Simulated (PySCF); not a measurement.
# CH6B2O2: NMR shifts and spin-spin couplings at several levels of theory, part 2 of 2

PySCF 2.14.0. Atoms count from 0.

## Step 9: Shielding tensors: PBE0/aug-cc-pVDZ

The job: settings as JSON, then the geometry in Å.

```
{"job": {"kind": "nmr", "xc": "PBE0", "basis": "aug-cc-pVDZ", "pop": true}, "charge": 0, "multiplicity": 1}
B      1.758159    -0.581538     0.413118
O      0.627073    -0.055459    -0.056352
B     -0.438959     0.532695    -0.644572
O     -1.702454     0.235397    -0.283457
C     -2.041715    -0.691030     0.715918
H      2.300307    -0.056077     1.361654
H      2.203175    -1.581409    -0.108413
H     -0.270360     1.351617    -1.512738
H     -1.193269    -0.925066     1.377978
H     -2.859048    -0.273079     1.321801
H     -2.397138    -1.626688     0.255658
```

With the program's defaults for keys left out, this is: GIAO PBE0/aug-cc-pVDZ NMR shielding, non-relativistic, gas phase.

Output:

```text
coarse grid: 9152 points
cycle   1  E = -241.5950756826  dE =  5.154e-01  |g| = 7.218e-01  |ddm| = 7.829e+00
cycle   2  E = -241.4434345321  dE =  1.516e-01  |g| = 1.149e+00  |ddm| = 2.402e+00
cycle   3  E = -241.6922215000  dE = -2.488e-01  |g| = 5.827e-02  |ddm| = 1.333e+00
cycle   4  E = -241.6927691436  dE = -5.476e-04  |g| = 3.383e-02  |ddm| = 1.427e-01
cycle   5  E = -241.6929666604  dE = -1.975e-04  |g| = 1.240e-02  |ddm| = 5.459e-02
cycle   6  E = -241.6929945979  dE = -2.794e-05  |g| = 2.004e-03  |ddm| = 1.935e-02
cycle   7  E = -241.6929955360  dE = -9.382e-07  |g| = 2.877e-04  |ddm| = 4.263e-03
final grid: 88272 points
cycle   8  E = -241.7012752980  dE = -2.270e-05  |g| = 8.225e-03  |ddm| = 1.021e-01
cycle   9  E = -241.7012651694  dE =  1.013e-05  |g| = 1.128e-02  |ddm| = 2.800e-02
cycle  10  E = -241.7012888418  dE = -2.367e-05  |g| = 1.032e-03  |ddm| = 1.463e-02
cycle  11  E = -241.7012890979  dE = -2.562e-07  |g| = 1.628e-04  |ddm| = 2.082e-03
cycle  12  E = -241.7012891040  dE = -6.066e-09  |g| = 3.735e-05  |ddm| = 4.161e-04
cycle  13  E = -241.7012891043  dE = -2.643e-10  |g| = 2.037e-05  |ddm| = 8.678e-05
converged SCF energy = -241.7012891043

GIAO shielding tensors (ppm)
atom      isotropic    diamagn.    paramagn.     s11        s22        s33       span
  0 B       68.432     233.485    -165.053     22.082     69.161    114.052     91.971
  1 O       76.569     355.746    -279.177    -51.543     68.916    212.334    263.877
  2 B       90.727     228.878    -138.151     73.049     94.265    104.866     31.817
  3 O      237.814     366.524    -128.710    119.147    242.600    351.696    232.549
  4 C      148.288     203.032     -54.745    118.111    132.473    194.279     76.167
  5 H       25.598      29.956      -4.357     25.059     25.510     26.226      1.168
  6 H       25.590      29.583      -3.993     25.039     25.495     26.235      1.196
  7 H       26.742      26.553       0.189     23.870     26.316     30.040      6.169
  8 H       27.323      27.536      -0.213     23.233     27.106     31.630      8.397
  9 H       27.880      28.653      -0.772     24.080     26.213     33.349      9.269
 10 H       27.986      27.419       0.567     24.273     25.923     33.762      9.489
```

Run time: 14 s. Hardware: 1 thread of Arm Neoverse V1, shared host; peak memory 0.77 GiB.

This run: δ C4 46.8, B0 41.7, B2 19.4, O1 259.3, H5 5.80, H7 4.65 ppm (means over like atoms).

## Step 10: NMR shieldings: PBE0/IGLO-III

Settings changed since step 9:

```diff
@@ -1,2 +1,2 @@
-{"job": {"kind": "nmr", "xc": "PBE0", "basis": "aug-cc-pVDZ", "pop": true}, "charge": 0, "multiplicity": 1}
+{"job": {"kind": "nmr", "xc": "PBE0", "basis": "IGLO-III", "pop": true}, "charge": 0, "multiplicity": 1}
 B      1.758159    -0.581538     0.413118
```

Method: GIAO PBE0/IGLO-III NMR shielding, non-relativistic, gas phase.

Output:

```text
coarse grid: 9152 points
cycle   1  E = -241.6706896515  dE =  4.910e-01  |g| = 7.854e-01  |ddm| = 1.991e+00
cycle   2  E = -241.5026931698  dE =  1.680e-01  |g| = 1.248e+00  |ddm| = 8.544e-01
cycle   3  E = -241.7759707433  dE = -2.733e-01  |g| = 6.799e-02  |ddm| = 5.538e-01
cycle   4  E = -241.7766606669  dE = -6.899e-04  |g| = 3.820e-02  |ddm| = 3.951e-02
cycle   5  E = -241.7768885089  dE = -2.278e-04  |g| = 1.487e-02  |ddm| = 1.713e-02
cycle   6  E = -241.7769248458  dE = -3.634e-05  |g| = 2.357e-03  |ddm| = 6.165e-03
cycle   7  E = -241.7769260083  dE = -1.162e-06  |g| = 4.310e-04  |ddm| = 1.168e-03
final grid: 88272 points
cycle   8  E = -241.7806372084  dE = -7.788e-05  |g| = 8.437e-03  |ddm| = 5.881e-02
cycle   9  E = -241.7806275781  dE =  9.630e-06  |g| = 1.139e-02  |ddm| = 7.372e-03
cycle  10  E = -241.7806493563  dE = -2.178e-05  |g| = 1.088e-03  |ddm| = 4.102e-03
cycle  11  E = -241.7806495938  dE = -2.375e-07  |g| = 2.602e-04  |ddm| = 6.391e-04
cycle  12  E = -241.7806496079  dE = -1.409e-08  |g| = 6.591e-05  |ddm| = 1.485e-04
cycle  13  E = -241.7806496090  dE = -1.129e-09  |g| = 1.264e-05  |ddm| = 4.351e-05
cycle  14  E = -241.7806496091  dE = -2.149e-11  |g| = 7.665e-06  |ddm| = 6.725e-06
converged SCF energy = -241.7806496091

GIAO shielding tensors (ppm)
atom      isotropic    diamagn.    paramagn.     s11        s22        s33       span
  0 B       54.557     193.628    -139.071      4.105     55.403    104.163    100.058
  1 O       50.303     399.440    -349.136    -81.454     39.104    193.259    274.713
  2 B       79.095     194.362    -115.267     60.336     82.765     94.185     33.849
  3 O      223.025     379.476    -156.451     94.790    230.306    343.978    249.187
  4 C      133.372     246.345    -112.973    101.789    116.399    181.928     80.138
  5 H       25.764      29.697      -3.933     25.164     25.655     26.472      1.308
  6 H       25.757      29.592      -3.834     25.137     25.646     26.488      1.351
  7 H       26.811      29.425      -2.613     23.933     26.387     30.113      6.180
  8 H       27.444      30.961      -3.517     23.398     27.282     31.653      8.255
  9 H       27.942      27.261       0.681     24.187     26.249     33.389      9.202
 10 H       28.039      28.070      -0.031     24.365     25.940     33.813      9.447
```

Run time: 26 s. Hardware: 1 thread of Arm Neoverse V1, shared host; peak memory 0.89 GiB.

This run: δ C4 50.4, B0 45.4, B2 20.8, O1 276.9, H5 5.61, H7 4.56 ppm (means over like atoms).

## Step 11: NMR shieldings: PBE0/pcSseg-0

Settings changed since step 10:

```diff
@@ -1,2 +1,2 @@
-{"job": {"kind": "nmr", "xc": "PBE0", "basis": "IGLO-III", "pop": true}, "charge": 0, "multiplicity": 1}
+{"job": {"kind": "nmr", "xc": "PBE0", "basis": "pcSseg-0", "pop": true}, "charge": 0, "multiplicity": 1}
 B      1.758159    -0.581538     0.413118
```

With the program's defaults for keys left out, this is: GIAO PBE0/pcSseg-0 NMR shielding, non-relativistic, gas phase.

Output:

```text
coarse grid: 9152 points
cycle   1  E = -241.1049195285  dE =  4.517e-01  |g| = 6.384e-01  |ddm| = 2.982e+00
cycle   2  E = -241.0109639753  dE =  9.396e-02  |g| = 9.689e-01  |ddm| = 1.275e+00
cycle   3  E = -241.1795049753  dE = -1.685e-01  |g| = 3.102e-02  |ddm| = 8.037e-01
cycle   4  E = -241.1795996330  dE = -9.466e-05  |g| = 2.782e-02  |ddm| = 4.701e-02
cycle   5  E = -241.1797423158  dE = -1.427e-04  |g| = 4.176e-03  |ddm| = 2.144e-02
cycle   6  E = -241.1797460954  dE = -3.780e-06  |g| = 1.059e-03  |ddm| = 5.279e-03
final grid: 88272 points
cycle   7  E = -241.1356735507  dE = -1.363e-05  |g| = 4.018e-03  |ddm| = 1.379e-02
cycle   8  E = -241.1356728173  dE =  7.334e-07  |g| = 4.717e-03  |ddm| = 6.516e-03
cycle   9  E = -241.1356773305  dE = -4.513e-06  |g| = 5.651e-04  |ddm| = 3.336e-03
cycle  10  E = -241.1356773962  dE = -6.577e-08  |g| = 1.068e-04  |ddm| = 6.445e-04
cycle  11  E = -241.1356773987  dE = -2.443e-09  |g| = 2.354e-05  |ddm| = 1.134e-04
cycle  12  E = -241.1356773988  dE = -1.567e-10  |g| = 6.083e-06  |ddm| = 3.220e-05
converged SCF energy = -241.1356773988

GIAO shielding tensors (ppm)
atom      isotropic    diamagn.    paramagn.     s11        s22        s33       span
  0 B       57.480     193.010    -135.530     -2.178     64.194    110.425    112.603
  1 O       54.138     409.918    -355.779    -94.867     45.471    211.811    306.677
  2 B       86.102     193.131    -107.029     63.486     91.038    103.781     40.295
  3 O      225.565     403.173    -177.608     75.963    228.905    371.826    295.864
  4 C      140.339     246.191    -105.851    109.510    123.225    188.282     78.772
  5 H       26.159      29.092      -2.932     25.581     26.070     26.827      1.247
  6 H       26.159      29.075      -2.916     25.575     26.061     26.841      1.266
  7 H       27.148      29.426      -2.278     24.358     25.997     31.091      6.733
  8 H       28.729      29.620      -0.891     24.063     28.664     33.460      9.397
  9 H       28.720      27.828       0.893     24.433     26.982     34.746     10.312
 10 H       28.922      28.258       0.664     24.840     26.794     35.130     10.290
```

Run time: 3.8 s. Hardware: 1 thread of Arm Neoverse V1, shared host; peak memory 0.38 GiB.

In short: δ C4 53.2, B0 47.4, B2 18.8, O1 283.7, H5 6.67, H7 5.68 ppm (means over like atoms).

## Step 12: Spin-spin couplings: HF/pcJ-1

Settings changed since step 11:

```diff
@@ -1,2 +1,2 @@
-{"job": {"kind": "nmr", "xc": "PBE0", "basis": "pcSseg-0", "pop": true}, "charge": 0, "multiplicity": 1}
+{"job": {"kind": "j", "xc": "HF", "basis": "pcJ-1"}, "charge": 0, "multiplicity": 1}
 B      1.758159    -0.581538     0.413118
```

Method: HF/pcJ-1 indirect spin-spin coupling, non-relativistic, gas phase.

Output:

```text
final grid: 88272 points
cycle   1  E = -240.4701582012  dE =  7.204e-01  |g| = 6.504e-01  |ddm| = 2.412e+00
cycle   2  E = -240.5486633625  dE = -7.851e-02  |g| = 3.532e-01  |ddm| = 4.986e-01
cycle   3  E = -240.5690211495  dE = -2.036e-02  |g| = 6.350e-02  |ddm| = 2.006e-01
cycle   4  E = -240.5701706007  dE = -1.149e-03  |g| = 1.059e-02  |ddm| = 6.554e-02
cycle   5  E = -240.5702076885  dE = -3.709e-05  |g| = 2.662e-03  |ddm| = 1.323e-02
cycle   6  E = -240.5702099945  dE = -2.306e-06  |g| = 7.068e-04  |ddm| = 3.322e-03
cycle   7  E = -240.5702101573  dE = -1.628e-07  |g| = 2.337e-04  |ddm| = 9.894e-04
cycle   8  E = -240.5702101725  dE = -1.518e-08  |g| = 8.191e-05  |ddm| = 2.464e-04
cycle   9  E = -240.5702101749  dE = -2.361e-09  |g| = 1.808e-05  |ddm| = 9.771e-05
cycle  10  E = -240.5702101751  dE = -2.060e-10  |g| = 4.995e-06  |ddm| = 2.937e-05
converged SCF energy = -240.5702101751

Indirect spin-spin couplings (Hz)
  i      j    bonds     total        FC       PSO       DSO        SD
  0 B    1 O    1    -39.539   -44.868     5.485    -0.095    -0.061
  0 B    2 B    2      7.342     7.254     0.292    -0.335     0.130
  0 B    3 O    3      0.330     0.280    -0.032     0.073     0.009
  0 B    5 H    1    169.486   169.631    -1.010     0.610     0.255
  0 B    6 H    1    169.150   169.294    -1.010     0.611     0.256
  0 B    7 H    3      0.981     1.006     0.508    -0.557     0.024
  1 O    2 B    1    -42.782   -46.260     3.764    -0.161    -0.125
  1 O    4 C    3     -2.794    -2.935     0.146    -0.005         -
  1 O    5 H    2     -5.725    -6.450     0.599     0.126         -
  1 O    6 H    2     -5.177    -5.896     0.591     0.128         -
  1 O    7 H    2    -15.420   -15.773     0.251     0.101         -
  1 O    8 H    4      0.600     0.655     0.156    -0.211         -
  1 O    9 H    4      0.389     0.318    -0.095     0.166         -
  1 O   10 H    4      0.351     0.298    -0.026     0.079         -
  2 B    3 O    1    -24.901   -29.504     4.880    -0.144    -0.134
  2 B    4 C    2     -5.315    -5.187     0.007    -0.120    -0.015
  2 B    5 H    3      0.873     0.868     0.475    -0.492     0.023
  2 B    6 H    3      0.616     0.614     0.456    -0.475     0.021
  2 B    7 H    1    202.407   202.162    -1.197     1.188     0.255
  2 B    8 H    3      4.208     4.441    -0.152    -0.057    -0.024
  2 B    9 H    3      5.501     5.512     0.694    -0.716     0.011
  2 B   10 H    3      1.576     1.671     0.435    -0.517    -0.013
  3 O    4 C    1     -0.379     0.770    -1.047    -0.102         -
  3 O    5 H    4     -0.251    -0.277    -0.111     0.137         -
  3 O    6 H    4     -0.226    -0.247    -0.112     0.133         -
  3 O    7 H    2    -26.525   -26.904     0.293     0.086         -
  3 O    8 H    2      0.252     0.925    -0.845     0.172         -
  3 O    9 H    2     -7.578    -7.027    -0.673     0.123         -
  3 O   10 H    2     -4.115    -3.528    -0.726     0.139         -
  4 C    7 H    3      6.424     6.474     0.483    -0.533         -
  4 C    8 H    1    176.505   175.567     0.189     0.749         -
  4 C    9 H    1    184.254   183.376     0.209     0.669         -
  4 C   10 H    1    181.070   180.155     0.231     0.684         -
  5 H    6 H    2     24.003    24.054     1.929    -1.980         -
  5 H    7 H    4     -1.200    -1.072     0.909    -1.037         -
  6 H    7 H    4     -1.218    -1.090     0.891    -1.019         -
  7 H    8 H    4     -1.145    -0.979     1.512    -1.679         -
  7 H    9 H    4     -1.333    -1.221     1.537    -1.650         -
  7 H   10 H    4     -1.605    -1.477     1.465    -1.593         -
  8 H    9 H    2    -25.718   -25.668     2.435    -2.485         -
  8 H   10 H    2    -25.280   -25.250     2.387    -2.418         -
  9 H   10 H    2    -26.881   -26.830     2.554    -2.605         -
```

Wall time 27 s (1 thread of Arm Neoverse V1, shared host); peak memory 0.83 GiB.

Couplings of 1 Hz or more over one to four bonds, nine at most for each number, with means over like pairs (isotopes 11B, 13C, 1H, 17O):

| pair | bonds | J (Hz) | Fermi contact (Hz) | dihedral (°) |
| --- | --- | --- | --- | --- |
| B2–H7 | 1 | 202.4 | 202.2 | – |
| C4–H8 | 1 | 180.6 | 179.7 | – |
| B0–H5 | 1 | 169.3 | 169.5 | – |
| O1–B2 | 1 | -42.8 | -46.3 | – |
| B0–O1 | 1 | -39.5 | -44.9 | – |
| B2–O3 | 1 | -24.9 | -29.5 | – |
| O3–H7 | 2 | -26.5 | -26.9 | – |
| H8–H9 | 2 | -26.0 | -25.9 | – |
| H5–H6 | 2 | 24.0 | 24.1 | – |
| O1–H7 | 2 | -15.4 | -15.8 | – |
| B0–B2 | 2 | 7.3 | 7.3 | – |
| O1–H5 | 2 | -5.5 | -6.2 | – |
| B2–C4 | 2 | -5.3 | -5.2 | – |
| O3–H8 | 2 | -3.8 | -3.2 | – |
| C4–H7 | 3 | 6.4 | 6.5 | -180 |
| B2–H8 | 3 | 3.8 | 3.9 | – |
| O1–C4 | 3 | -2.8 | -2.9 | 0 |
| H7–H8 | 4 | -1.4 | -1.2 | – |
| H5–H7 | 4 | -1.2 | -1.1 | – |

Means hide unlike values in this fixed geometry: O3–H8 from -7.6 to 0.3 Hz. They hold only if the pairs exchange fast.

The spin-dipole term was solved for some atoms only; pairs without it lack that part.

The response was solved for the nuclei of B, C, H alone, so couplings that need other nuclei can be missing.

Quadrupole couplings from the field gradients of the same density:

| atom | isotope | eQq/h (MHz) | η |
| --- | --- | --- | --- |
| O3 | 17O | -9.641 | 0.01 |
| O1 | 17O | -6.140 | 0.39 |
| B0 | 11B | 4.220 | 0.40 |
| B2 | 11B | 3.231 | 0.59 |

Joined with the shifts from before (PBE0/6-31G*, unscaled), the couplings predict the line list below for 600 MHz. Couplings to quadrupolar nuclei are left out.

1H NMR δ 5.72 (br, 2H), 4.63 (br, 1H), 3.57 (s, 3H).

## Step 13: Run by run: NMR shifts

Shifts (ppm) of some atoms, chosen among heavy atoms and hydrogens apart, means over like atoms, with basis size and wall time:

| run | C4 | H5 | H7 | B0 | B2 | O1 | O3 | functions | time |
| --- | --- | --- | --- | --- | --- | --- | --- | --- | --- |
| PBE0/6-31G* | 47.8 | 5.72 | 4.63 | 41.4 | 19.2 | 235.9 | 85.2 | 82 | 5.8 s |
| PBE0/6-311+G(2d,p) | 48.6 | 5.66 | 4.60 | 42.4 | 19.6 | 268.2 | 101.3 | 171 | 14 s |
| PBE0/def2-SVP | 47.0 | 5.50 | 4.33 | 44.1 | 21.3 | 261.1 | 106.2 | 100 | 6.7 s |
| PBE0/def2-TZVP | 49.4 | 5.67 | 4.61 | 43.1 | 19.6 | 275.5 | 107.6 | 191 | 17 s |
| PBE0/cc-pVDZ | 47.6 | 5.62 | 4.42 | 43.6 | 20.7 | 266.2 | 109.6 | 100 | 6.9 s |
| PBE0/cc-pVTZ | 49.1 | 5.53 | 4.46 | 42.5 | 19.4 | 273.9 | 108.9 | 234 | 23 s |
| PBE0/aug-cc-pVDZ | 46.8 | 5.80 | 4.65 | 41.7 | 19.4 | 259.3 | 98.1 | 169 | 14 s |
| PBE0/IGLO-III | 50.4 | 5.61 | 4.56 | 45.4 | 20.8 | 276.9 | 104.2 | 235 | 26 s |
| PBE0/pcSseg-0 | 53.2 | 6.67 | 5.68 | 47.4 | 18.8 | 283.7 | 112.3 | 57 | 3.8 s |

## Step 14: Results

The summary covers parts 1 to 2.

```
                                                            quantity                    value
                                                         point group                       C1
                                rotational constants (main isotopes)    12.09, 3.23, 2.65 GHz
                                13C shifts against TMS (PBE0/6-31G*)                 47.8 ppm
1H shifts against TMS (PBE0/6-31G*, means over atoms taken as alike)     5.72, 4.63, 3.57 ppm
                           11B shifts against BF3·OEt2 (PBE0/6-31G*)           41.4, 19.2 ppm
                                17O shifts against H2O (PBE0/6-31G*)          235.9, 85.2 ppm
                            largest coupling of the table (HF/pcJ-1)  1J(B,H) B2–H7, 202.4 Hz
                                            range of the shift of O1       235.9 to 283.7 ppm
```

In words: Single values in the summary come from the first sound run of each kind (PBE0/6-31G*; HF/pcJ-1), which need not be the best level. The start of the PBE0/def2-SVP relaxation was shaken at random by about 0.01 Å, so part of the energy gained, and of the first lengths quoted, undoes that. The optimisation took 10 steps and gained 0.147 eV; among the close pairs (by a distance rule), B0–H6 changed most, from 1.161 to 1.212 Å. No frequency check was run at this level, so the end point may be a saddle. Hartree-Fock holds no correlation and is known to exaggerate Fermi-contact couplings, so these values are no estimate of measured ones. Of the pairs tabulated at HF/pcJ-1, B2–H7 couples most strongly (202.4 Hz; Fermi contact 202.2 Hz). Couplings across rotatable bonds belong to this one conformer; where others are populated, the observed values are averages. Across the 9 runs the shift of O1 moves most, between 235.9 (PBE0/6-31G*) and 283.7 ppm (PBE0/pcSseg-0).
